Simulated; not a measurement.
# Si(OMe)2 (C₂H₆O₂Si): trial inputs and their diagnosis

2 inputs were typed for Si(OMe)2 (C₂H₆O₂Si). Each is run as it stands; the log then has to tell whether the result can be used.

Method: the settings change from run to run; program: unnamed code, Gaussian basis.

**1. The geometry**

An earlier PBE-D4/def2-SVP relaxation fixed the geometry.

11 atoms, charge 0, spin multiplicity 1.

Atoms are counted from 1 here; the program's logs count them from 0.

Bond lengths: Si1–O2 1.688 Å, Si1–O7 1.687 Å, O2–C3 1.415 Å, C3–H4 1.111 Å, C3–H5 1.111 Å, C3–H6 1.116 Å, O7–C8 1.414 Å, C8–H9 1.116 Å, C8–H10 1.111 Å, C8–H11 1.111 Å. Angles: O2–Si1–O7 96.8°, Si1–O2–C3 123.8°, O2–C3–H4 109.8°, O2–C3–H5 109.9°, O2–C3–H6 113.1°, H4–C3–H5 107.8°, H4–C3–H6 108.0°, H5–C3–H6 108.0°, Si1–O7–C8 123.8°, O7–C8–H9 113.1°, O7–C8–H10 109.8°, O7–C8–H11 109.9°, H9–C8–H10 108.0°, H9–C8–H11 108.0°, H10–C8–H11 107.8°.

**2. Attempt 1**

The input, in.yaml:

```yaml
crystal:
  periodic: [false, false, false]
  atoms:
    - {symbol: Si, position_ang: [0.027005, 0.688735, -0.446135]}
    - {symbol: O, position_ang: [1.151027, -0.302130, 0.285484]}
    - {symbol: C, position_ang: [2.647341, -0.115585, 0.146966]}
    - {symbol: H, position_ang: [3.145983, -0.879963, -0.299194]}
    - {symbol: H, position_ang: [3.162761, 0.031683, 1.083317]}
    - {symbol: H, position_ang: [2.812133, 0.701867, -0.733376]}
    - {symbol: O, position_ang: [-1.184453, -0.274864, 0.131517]}
    - {symbol: C, position_ang: [-2.482049, 0.042395, 0.050739]}
    - {symbol: H, position_ang: [-2.818991, 0.751520, -0.593257]}
    - {symbol: H, position_ang: [-3.200708, 0.242203, 1.015433]}
    - {symbol: H, position_ang: [-3.081990, -0.825706, -0.293653]}
basis:
  gaussian: {orbitals: def2-SVPD}
total_charge: -1
magnetization: {spin_polarized: true, initial_magnetization: 1}
hamiltonian: {xc: {name: wB97M-V}}
kpoints: {mp_grid: {grid: [2, 2, 2]}}
output: {forces: true}
```

On the command line:

```console
dft run in.yaml --threads 4 --pin off --events-out ev --progress --plain --max-ram 3916MiB
```

Standard output:

```text
Error: invalid value for `basis.gaussian`: such a run doesn't read kpoints; remove what it names
```

It took 0.05 s on 4 threads of Arm Neoverse V1, shared host.

Diagnosis: Refused before any calculation. The input holds a key that doesn't belong there. It also asks for charge -1 and multiplicity 2, another species or state than the molecule above. Its coordinates are also moved off the relaxed structure (shortest distance 1.02 Å, against 1.11 Å), and have to be restored too. 

**3. Attempt 2**

The input, in.yaml:

```yaml
crystal:
  periodic: [false, false, false]
  atoms:
    - {symbol: Si, position_ang: [0.039946, 0.600709, -0.633509]}
    - {symbol: O, position_ang: [1.150627, -0.185968, 0.122804]}
    - {symbol: C, position_ang: [2.657912, 0.001252, -0.043670]}
    - {symbol: H, position_ang: [3.093967, -1.142972, -0.548266]}
    - {symbol: H, position_ang: [2.977345, -0.057357, 0.879057]}
    - {symbol: H, position_ang: [2.529291, 0.760746, -0.548563]}
    - {symbol: O, position_ang: [-1.310791, -0.296925, 0.102809]}
    - {symbol: C, position_ang: [-2.731747, -0.140708, 0.061081]}
    - {symbol: H, position_ang: [-2.730765, 0.931642, -0.842823]}
    - {symbol: H, position_ang: [-3.303110, 0.279410, 1.076914]}
    - {symbol: H, position_ang: [-3.184916, -0.774129, -0.324866]}
basis:
  gaussian: {orbitals: LANL2DZ}
total_charge: 1
magnetization: {spin_polarized: true, initial_magnetization: 1}
hamiltonian: {xc: {name: RPBE}}
```

The command is unchanged.

Standard output:

```text
Error: <dir> can't be read: No such file or directory (os error 2)
```

Wall time 0.05 s (4 threads of Arm Neoverse V1, shared host).

Diagnosis: The program refused the input before any cycle. It says: «<dir> can't be read: No such file or directory (os error 2)» The basis set isn't in the library under that name. What to do: choose a basis that the program's library holds for every element. The input also asks for charge 1 and multiplicity 2, not those of the species named; set them back first. Its coordinates are also moved off the relaxed structure.

**4. Summary**

```
attempt              level    ended                                               cause    time
      1  wB97M-V/def2-SVPD  refused     the input holds a key that doesn't belong there  0.05 s
      2       RPBE/LANL2DZ  refused  the basis set isn't in the library under that name  0.05 s
```

In words: 2 refused. A refusal costs next to no computing time.
